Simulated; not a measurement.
# Ge (buck sheet): nanoribbons, part 3 of 4

The question, for Ge (buck sheet): how edge energy and gap follow a ribbon's edge and width; the parent structure is relaxed first.

DFT PBEsol, scalar-relativistic, plane waves, PAW. Earlier steps stand in the parts before.

## Step 8: The log goes on: armchair ribbon, 5 formula units a period, edges capped with H

The log, continued:

```text
SCF iter   3: F=—  HF=-42590.011942 eV  |F-HF|=—  |Δ(HF+E_count)|=   3.99e-8  Δρ=7.43e-7  dr2=4.89e-9  ethr=1.81e-11  ⟨swp⟩=2.0  Hψ=796  notcnv=0
SCF iter   4: F=—  HF=-42590.011942 eV  |F-HF|=—  |Δ(HF+E_count)|=   1.22e-9  Δρ=2.22e-7  dr2=1.18e-9  ethr=3.40e-12  ⟨swp⟩=3.0  Hψ=818  notcnv=0
SCF iter   5: F=—  HF=-42590.011942 eV  |F-HF|=—  |Δ(HF+E_count)|=  1.16e-10  Δρ=1.13e-7  dr2=1.07e-9  ethr=1.00e-12  ⟨swp⟩=2.0  Hψ=796  notcnv=0
SCF iter   6: F=-42590.011942 eV  HF=-42590.011942 eV  |F-HF|=7.28e-12  |Δ(HF+E_count)|=  2.33e-10  Δρ=3.85e-8  dr2=2.08e-11  ethr=1.00e-12  ⟨swp⟩=8.8  Hψ=2467  notcnv=0
SCF 6 converged in 6 iterations: F = -42590.011942 eV  dr2 = 2.08e-11
relax step   6: F+E_penalty+E_count = -42590.01194177 eV  Δ(F+E_penalty+E_count) = +8.557e-5 eV  max|allowed force component| = 6.962e-3 eV/Å  Δτ_max = 0.0000 Å  P = -0.001 GPa  Ω = 1345.825 Å³  fix = [a, b, alpha, beta, gamma]  reactions: a -0.002, b +0.011 GPa; alpha -0.000 GPa/rad  stress off target by 1.08e-2 GPa on what of the cell is left free  SCF on the basis re-selected at this cell (its energy is not comparable with the rows above)  (6 SCF iters)
basis re-selected at this cell: Δ(F+E_penalty+E_count) = +8.557e-5 eV, ΔP = -0.000 GPa vs the last step (what re-selecting the basis moved, of the pressure what is left beyond the Pulay correction that the steps carried, after the strain that the cell walked since its last selection, with what the two solves' SCF thresholds leave and, on support functions, any second-order correction that the steps lacked; it is no measure of the basis error at this ecutwfc). This SCF's stress stands 1.08e-2 GPa from its target on what of the cell is left free (relax.cell.stress_tol is 3.00e-2 GPa) and its largest allowed force component is 6.96e-3 eV/Å (relax.f_tol is 2.00e-2 eV/Å): within both
WARN: The output density's exchange-correlation potential varies sharply where the density is thin. Do not read a vacuum level from v_tot or v_xc, or from such a field of the output density. On a cell that repeats whose density bears no net charge and no dipole along the vacuum's axis use v_es (v_loc + v_h of the components); under efield.dipole_correction with no amplitude use v_es + v_field, which holds any external_charges[].barrier, or the levels of the report's work_function block, which leave it out; under a non-zero efield.amplitude the vacuum is tilted and has no level; on a cell that repeats and bears such a dipole with no correction it is tilted too, and efield.dipole_correction with no amplitude gives each side of its ramp a level where efield: is served; in a cell that repeats whose density bears a net charge (total_charge, or a fill off its count) it is curved and has none; of a slab under crystal.periodic whose density bears no net charge use v_es, which has a level on each side, short of where the two are joined; of another it falls or rises all the way out and has none; of a slab beside external_charges read slab_vacuum_level instead, which it has where they leave it neutral. The grid or the basis barely resolves most such structure, and the values can differ between equally converged runs; as a rule a tighter scf.convergence.dr2_threshold does not remove it. Where the density itself ripples (under the LDA too) a higher basis.ecutwfc lessens it. The files hold the spikes' plane waves up to the density's cutoff. Files: v_tot_of_output_density and the like, and their columns of v_z.tsv (output.write_potential); v_xc_of_output_density and the like, and their columns of v_comp_z.tsv (output.write_potential_components). Measured: with its Gaussian average of σ = 0.25 Å subtracted twice, the exchange-correlation potential is over 0.1 eV at 308 of the grid points where the equally averaged density (valence and model cores) is under 1e-3 e/Å³, and 0.539 eV at the most among them, at an averaged density of 5.9e-7 e/Å³. The input density's (outcome.potential() and, of a run that writes arrays, v_tot and v_xc) is over 0.1 eV, so measured, at 280 points of its own thin density, 0.504 eV at the most. See output.write_potential in the manual, Limitations
SCF converged after 6 iterations
Free energy (F): -42590.011942 eV
Harris-Foulkes:  -42590.011942 eV  (|F-HF|=7.28e-12)
Internal energy: -42590.007807 eV  (E = F + TS)
E sigma→0 (E₀):  -42590.009874 eV
Entropy (-TS):   -0.004135 eV (-0.295 meV/atom)
Fermi energy:    -2.316924 eV
--- Per-component energies (eV) ---
  E_band       = -2990.740799
  E_kinetic    = 1156.488380
  E_local      = -69323.147994  (includes V_loc(G=0)·N_el)
  E_nonlocal   = 4200.330662
  E_hartree    = 32387.251500
  E_xc         = -774.938184
  E_vxc        = -679.085820  (∫ρ·V_xc dr)
  E_paw        = -19784.404432  (= ΣΔE_a)
  E_vpaw       = -3119.828012  (= ΣTr[D̂ρ^β])
  E_aug_tail   = -0.001869  (compensation charges beyond the density's cutoff)
  E_ewald      = 9539.234768
  E_core_change = 9.179362  (= ΣΔE_core)
  E_smearing   = -0.004135  (= −TS)
  E_closure    = -0.000000  (closes the sum)
  Σ components = -42590.011942   (vs F -42590.011942, Δ=0.00e0)
--- Forces (eV/Å), atoms counted from 1 ---
  atom   1  Ge     0.00262814    -0.00390832    -0.00417482
  atom   2  Ge     0.00133537     0.00032576     0.00057068
  atom   3  Ge    -0.00262814    -0.00390832    -0.00417482
  atom   4  Ge     0.00000000    -0.00175495     0.00061666
  atom   5  Ge    -0.00133537     0.00032576     0.00057068
  atom   6  Ge     0.00133537    -0.00032576    -0.00057068
  atom   7  Ge     0.00000000     0.00175495    -0.00061666
  atom   8  Ge     0.00262814     0.00390832     0.00417482
  atom   9  Ge    -0.00133537    -0.00032576    -0.00057068
  atom  10  Ge    -0.00262814     0.00390832     0.00417482
  atom  11  H     -0.00280829    -0.00076176     0.00696233
  atom  12  H      0.00280829    -0.00076176     0.00696233
  atom  13  H     -0.00280829     0.00076176    -0.00696233
  atom  14  H      0.00280829     0.00076176    -0.00696233
  max |Σ_I F_I| component: 1.73e-18 eV/Å
--- Stress (GPa, compression-positive) ---
       -0.001942      -0.000000       0.000000
       -0.000000       0.010603       0.000485
        0.000000       0.000485      -0.010782
  P = ⅓ Tr σ = -0.0007 GPa (-0.007 kbar)
--- Band table (eV; the first three rows and the last of 5) ---
  k-point 0: bands = ["-26.8943", "-26.8916", "-26.8724", "-26.8644", "-26.8513", "-26.8498", "-26.8493", "-26.8478", "-26.8412", "-26.8384", "-26.8347", "-26.8087", "-26.7818", "-26.7766", "-26.7536", "-26.7521", "-26.7454", "-26.7407", "-26.7337", "-26.7300", "-26.7275", "-26.7197", "-26.7097", "-26.6897", "-26.6799", "-26.6778", "-26.6536", "-26.6503", "-26.6473", "-26.6419", "-26.6384", "-26.6377", "-26.6315", "-26.6234", "-26.6128", "-26.6067", "-26.5979", "-26.5883", "-26.5771", "-26.5703", "-26.5580", "-26.5580", "-26.5297", "-26.5228", "-26.5188", "-26.5155", "-26.4876", "-26.4679", "-26.4439", "-26.4410", "-13.6452", "-13.0549", "-12.0694", "-11.5080", "-10.9182", "-10.8567", "-10.0550", "-9.7468", "-8.2684", "-6.6392", "-6.5413", "-6.5269", "-5.6055", "-5.0950", "-4.9809", "-4.4900", "-4.4331", "-3.7365", "-3.3666", "-3.3060", "-3.1083", "-2.3535", "-2.2804", "-1.7473", "-1.1358", "-0.6065", "-0.1433", "0.0775", "0.2379", "1.0855", "1.3844", "1.4572", "1.6157", "1.7647", "1.9555", "2.1857", "2.2020"]
  k-point 1: bands = ["-26.8926", "-26.8901", "-26.8715", "-26.8650", "-26.8520", "-26.8510", "-26.8503", "-26.8492", "-26.8398", "-26.8363", "-26.8354", "-26.8096", "-26.7868", "-26.7710", "-26.7571", "-26.7520", "-26.7461", "-26.7372", "-26.7345", "-26.7341", "-26.7253", "-26.7188", "-26.7084", "-26.6947", "-26.6846", "-26.6717", "-26.6583", "-26.6485", "-26.6457", "-26.6439", "-26.6398", "-26.6321", "-26.6301", "-26.6220", "-26.6124", "-26.6084", "-26.6014", "-26.5883", "-26.5812", "-26.5698", "-26.5563", "-26.5537", "-26.5262", "-26.5207", "-26.5176", "-26.5140", "-26.4885", "-26.4697", "-26.4459", "-26.4433", "-13.6020", "-13.0168", "-12.0643", "-11.7191", "-11.3108", "-10.4669", "-9.8539", "-9.7226", "-8.3603", "-6.6702", "-6.5367", "-6.4458", "-5.4825", "-5.0484", "-4.9566", "-4.5120", "-4.4004", "-3.7276", "-3.5146", "-3.3599", "-3.2919", "-2.7330", "-1.9120", "-1.5300", "-1.1931", "-0.4755", "-0.2262", "0.0909", "0.2765", "0.5061", "1.1802", "1.6578", "1.7078", "1.7192", "2.1934", "2.2356", "2.2824"]
  k-point 2: bands = ["-26.8879", "-26.8861", "-26.8693", "-26.8659", "-26.8537", "-26.8536", "-26.8532", "-26.8528", "-26.8382", "-26.8362", "-26.8297", "-26.8125", "-26.7941", "-26.7633", "-26.7611", "-26.7522", "-26.7490", "-26.7407", "-26.7367", "-26.7312", "-26.7248", "-26.7133", "-26.7099", "-26.6972", "-26.6898", "-26.6704", "-26.6589", "-26.6575", "-26.6407", "-26.6398", "-26.6365", "-26.6326", "-26.6231", "-26.6206", "-26.6122", "-26.6110", "-26.6090", "-26.5955", "-26.5810", "-26.5719", "-26.5491", "-26.5449", "-26.5182", "-26.5180", "-26.5150", "-26.5082", "-26.4905", "-26.4745", "-26.4514", "-26.4494", "-13.4729", "-12.9042", "-12.1992", "-11.9702", "-11.7146", "-10.0636", "-9.9279", "-9.1882", "-8.5989", "-6.9504", "-6.2839", "-6.2674", "-5.2112", "-4.9078", "-4.8586", "-4.6155", "-4.2883", "-3.9761", "-3.7455", "-3.6735", "-3.3511", "-3.1374", "-1.5361", "-1.3188", "-1.0833", "-0.5012", "-0.1577", "0.0618", "0.1268", "0.3810", "0.6021", "1.3694", "1.6754", "1.8903", "2.0612", "2.1680", "2.5248"]
  k-point 4: bands = ["-26.8789", "-26.8778", "-26.8654", "-26.8632", "-26.8630", "-26.8601", "-26.8575", "-26.8560", "-26.8416", "-26.8262", "-26.8230", "-26.8142", "-26.8093", "-26.7611", "-26.7577", "-26.7540", "-26.7504", "-26.7490", "-26.7439", "-26.7267", "-26.7191", "-26.7141", "-26.7060", "-26.6964", "-26.6837", "-26.6788", "-26.6777", "-26.6482", "-26.6373", "-26.6333", "-26.6291", "-26.6284", "-26.6260", "-26.6218", "-26.6197", "-26.6144", "-26.6087", "-26.6081", "-26.5778", "-26.5776", "-26.5327", "-26.5287", "-26.5209", "-26.5164", "-26.5032", "-26.5007", "-26.4896", "-26.4792", "-26.4633", "-26.4625", "-13.0090", "-12.9175", "-12.5742", "-12.2893", "-11.9446", "-10.0811", "-9.3895", "-9.1900", "-7.9235", "-7.9054", "-5.8646", "-5.7582", "-5.1902", "-4.9292", "-4.4538", "-4.3550", "-4.3442", "-4.3195", "-4.2185", "-3.8377", "-3.8361", "-3.4139", "-1.4623", "-0.9614", "-0.8736", "-0.4137", "-0.1984", "-0.1601", "-0.0299", "0.5792", "0.6291", "0.7016", "1.2197", "1.7529", "2.0637", "2.3172", "2.3329"]
--- Relaxed structure (5 steps of the walk, 5 accepted, 1 SCFs on fresh bases) ---
  F+E_penalty+E_count = -42590.01194177 eV   max|allowed force component| = 6.962e-3 eV/Å   (the final SCF, on the basis selected at the relaxed cell)
  cell:  # Å, volume = 1345.8246 Å³
    - [19.5, -9.249502574569972e-128, -1.8499005149139943e-127]
    - [-4.743334653625626e-128, 10.0, -1.0034855370753778e-81]
    - [-6.553432390403509e-128, -6.932121705712442e-82, 6.901664370233514]
  atoms:
    - { symbol: Ge, position: [0.601979387966598, 0.46548176358475546, 0.3339298159321051] }
    - { symbol: Ge, position: [0.7014522551873409, 0.46667415785149524, 0.8382865439659732] }
    - { symbol: Ge, position: [0.39802061203340205, 0.46548176358475546, 0.3339298159321051] }
    - { symbol: Ge, position: [0.5, 0.46869270981426947, 0.8325013763889877] }
    - { symbol: Ge, position: [0.2985477448126592, 0.46667415785149524, 0.8382865439659732] }
    - { symbol: Ge, position: [0.7014522551873409, 0.5333258421485048, 0.16171345603402673] }
    - { symbol: Ge, position: [0.5, 0.5313072901857305, 0.16749862361101236] }
    - { symbol: Ge, position: [0.601979387966598, 0.5345182364152445, 0.6660701840678949] }
    - { symbol: Ge, position: [0.2985477448126592, 0.5333258421485048, 0.16171345603402673] }
    - { symbol: Ge, position: [0.39802061203340205, 0.5345182364152445, 0.6660701840678949] }
    - { symbol: H, position: [0.7686044629921224, 0.5030052092938101, 0.728217451880014] }
    - { symbol: H, position: [0.23139553700787777, 0.5030052092938101, 0.728217451880014] }
    - { symbol: H, position: [0.7686044629921224, 0.49699479070619007, 0.271782548119986] }
    - { symbol: H, position: [0.23139553700787777, 0.49699479070619007, 0.271782548119986] }
--- Löwdin populations: 14 sites ---
  site symbol       q [e]
     0     Ge     13.9715
     1     Ge     13.9183
     2     Ge     13.9715
     3     Ge     13.9626
     4     Ge     13.9183
     5     Ge     13.9183
     6     Ge     13.9626
     7     Ge     13.9715
     8     Ge     13.9183
     9     Ge     13.9715
    10      H      1.0105
    11      H      1.0105
    12      H      1.0105
    13      H      1.0105
  spilling = 0.003290 (of n_electrons = 144.000000)
```

Run time: 39 s. Hardware: 4 threads of Intel Xeon 6975P-C (Granite Rapids), shared host; peak memory 2.9 GiB.

Step by step:

| step | energy from step 1 (eV/cell) | largest force component (eV/Å) | pressure (GPa) | volume (Å³) |
| --- | --- | --- | --- | --- |
| 1 | 0.0000 | 0.6343 | -0.14 | 1347.07 |
| 2 | -0.0564 | 0.0702 | 0.03 | 1347.50 |
| 3 | -0.0648 | 0.0308 | -0.01 | 1345.67 |
| 4 | -0.0665 | 0.0285 | 0.03 | 1344.15 |
| 5 | -0.0668 | 0.0070 | 0.00 | 1345.82 |
| 6 | -0.0668 | 0.0070 | 0.00 | 1345.82 |

Step 1 is the start. Step 6 repeats the geometry before on a plane-wave basis chosen anew for that cell, so the energy can jump there without any move; the table keeps such jumps.

| input's cell | before | after | change |
| --- | --- | --- | --- |
| a (Å) | 19.500 | 19.500 | +0.0 % |
| b (Å) | 10.000 | 10.000 | +0.0 % |
| c (Å) | 6.908 | 6.902 | -0.1 % |
| volume (Å³/atom) | 96.22 | 96.13 | -0.1 % |

The largest move, 0.07 Å, apart from the change of the cell, is shared by several atoms, H13 among them.

Site by site:

| atom | Löwdin electrons |
| --- | --- |
| Ge1 | 13.97 |
| Ge2 | 13.92 |
| Ge3 | 13.97 |
| Ge4 | 13.96 |
| Ge5 | 13.92 |
| Ge6 | 13.92 |
| Ge7 | 13.96 |
| Ge8 | 13.97 |
| Ge9 | 13.92 |
| Ge10 | 13.97 |
| H11 | 1.01 |
| H12 | 1.01 |
| H13 | 1.01 |
| H14 | 1.01 |

The Löwdin counts miss 0.47 of the 144 electrons, which the atomic orbitals do not span, so they are no charges.

Density in a lattice plane of the grid's cell (edges 19.50 and 6.90 Å, at 0.465 of the third edge), which holds Ge.

Values in e/Å³, 6 rows by 12 columns:
```
-0.01 -0.01  0.01  0.56  1.58  0.15 48.15  0.15  1.58  0.56  0.01 -0.01
 0.00  0.00  0.01  0.30  0.26  0.80  0.25  0.80  0.26  0.30  0.01  0.00
 0.00  0.00  0.00  0.01  0.08  0.39  0.03  0.39  0.08  0.01  0.00  0.00
 0.00  0.00  0.01  0.27  0.27 12.29  0.15 12.29  0.27  0.27  0.01  0.00
 0.00  0.00  0.01  0.34  0.46  0.24  1.69  0.24  0.46  0.34  0.01  0.00
 0.00  0.00  0.00  0.15  0.26  0.03  0.43  0.03  0.26  0.15  0.00  0.00
```
Columns run along the first of these edges and rows up along the second, over one cell in 12 and 6 even steps from the bottom left corner. Atoms in the plane (fractional): Ge at (0.60, 0.33), Ge at (0.70, 0.84), Ge at (0.40, 0.33), Ge at (0.50, 0.83), Ge at (0.30, 0.84).

ELF in the same plane.

Ten even steps from ' ' (0.00) to '@' (1.00):
```
        ..====  ----::==  ==::----  ====..      
      ..%%@@%%::++====++::++====++::%%@@%%..    
        **@@%%::==----==--==----==::%%@@**      
                ::****::  ::****::              
        **@@@@::==....==::==....==::@@@@**      
      ::@@@@@@--**----**--**----**--@@@@@@::    
        ..====::------==::==------::====..      
            ==##++    ++##++    ++##==          
```
Columns run along the first of these edges and rows up along the second, over one cell in 24 and 8 even steps from the bottom left corner. Atoms in the plane (fractional): Ge at (0.60, 0.33), Ge at (0.70, 0.84), Ge at (0.40, 0.33), Ge at (0.50, 0.83), Ge at (0.30, 0.84).

Both are smooth fields of the valence electrons: close to the nuclei they are not physical.

Outside the cores ELF peaks at 1.00 at H; 0.78 beside Ge, off the lines to its neighbours, 1.5 Å from Ge; 0.74 on the Ge–Ge line, 1.2 Å from Ge.

From the relaxation run:

| Property | Result |
| --- | --- |
| edge energy (eV/Å) | 0.125 |
| period (Å) | 6.902 |
| gap on the mesh (eV) | 0.07 |
| Fermi level under vacuum (eV) | 4.48 |

## Step 9: The armchair ribbon, N = 6 with H caps

It is made as the one before and holds 12 Ge, 4 H.

The cell holds 12 Ge, 4 H: a = 21.500 Å, b = 10.000 Å, c = 6.908 Å, α = 90.00°, β = 90.00°, γ = 90.00°.

## Step 10: The relaxation run

Pressure and volume refer to the whole cell with its vacuum; only the period along c may change.

Contents of input.yaml:

```yaml
crystal:
  lattice:
    - [21.5, 0.0, 0.0]
    - [0.0, 10.0, 0.0]
    - [0.0, 0.0, 6.9080434641]
  atoms:
    - { symbol: Ge, position: [0.6391288635, 0.4671245608, 0.3333333333] }
    - { symbol: Ge, position: [0.7318814392, 0.4671245608, 0.8333333333] }
    - { symbol: Ge, position: [0.4536237122, 0.4671245608, 0.3333333333] }
    - { symbol: Ge, position: [0.5463762878, 0.4671245608, 0.8333333333] }
    - { symbol: Ge, position: [0.2681185608, 0.4671245608, 0.3333333333] }
    - { symbol: Ge, position: [0.3608711365, 0.4671245608, 0.8333333333] }
    - { symbol: Ge, position: [0.7318814392, 0.5328754392, 0.1666666667] }
    - { symbol: Ge, position: [0.5463762878, 0.5328754392, 0.1666666667] }
    - { symbol: Ge, position: [0.6391288635, 0.5328754392, 0.6666666667] }
    - { symbol: Ge, position: [0.3608711365, 0.5328754392, 0.1666666667] }
    - { symbol: Ge, position: [0.4536237122, 0.5328754392, 0.6666666667] }
    - { symbol: Ge, position: [0.2681185608, 0.5328754392, 0.6666666667] }
    - { symbol: H, position: [0.7915290326, 0.509407825, 0.7261528533] }
    - { symbol: H, position: [0.2084709674, 0.509407825, 0.2261528533] }
    - { symbol: H, position: [0.7915290326, 0.490592175, 0.2738471467] }
    - { symbol: H, position: [0.2084709674, 0.490592175, 0.7738471467] }
basis:
  ecutwfc: 420
kpoints:
  mp_grid: { grid: [1, 1, 8] }
hamiltonian:
  xc: pbesol
scf:
  occupations: { method: gaussian, width: 0.05 }
output:
  forces: true
  stress: true
  eigenvalues: true
  populations: true
  write_density: true
  write_potential: true
  elf: true
  volumetric_format: npy
relax:
  adjacent_minimum: "off"
  f_tol: 0.02
  max_steps: 45
  cell: { fix: [a, b, alpha, beta, gamma], stress_tol: 0.03 }
```

On the command line:

```
$ dft run input.yaml --threads 4 --pin off --max-ram 11264MiB --backend cpu --events-out ev --progress --plain --runs-dir out
```

The program printed (excerpt; [...] marks lines left out):

```text
Warning: RAYON_NUM_THREADS=4 ignored (pool sized by the plan → 4); use --threads N
[...]
[... 4 set-up lines as earlier in the session ...]
[...]
Crystal: 16 atoms, lattice volume = 1485.229 Å³
[...]
relax step   4: F+E_penalty+E_count = -51095.91786553 eV  Δ(F+E_penalty+E_count) = -1.286e-3 eV  max|allowed force component| = 1.492e-2 eV/Å  Δτ_max = 0.0196 Å  P = -0.002 GPa  Ω = 1484.869 Å³  energy of the carried Pulay correction = +2.028e-5 eV  fix = [a, b, alpha, beta, gamma]  [...]
relax step   5: F+E_penalty+E_count = -51095.91785217 eV  Δ(F+E_penalty+E_count) = +1.336e-5 eV  max|allowed force component| = 1.491e-2 eV/Å  Δτ_max = 0.0000 Å  P = -0.002 GPa  Ω = 1484.869 Å³  fix = [a, b, alpha, beta, gamma]  reactions: a -0.013, b +0.011 GPa; alpha +0.000 GPa/rad  [...]
[...]
```

(Part 3 of 4 ends here.)
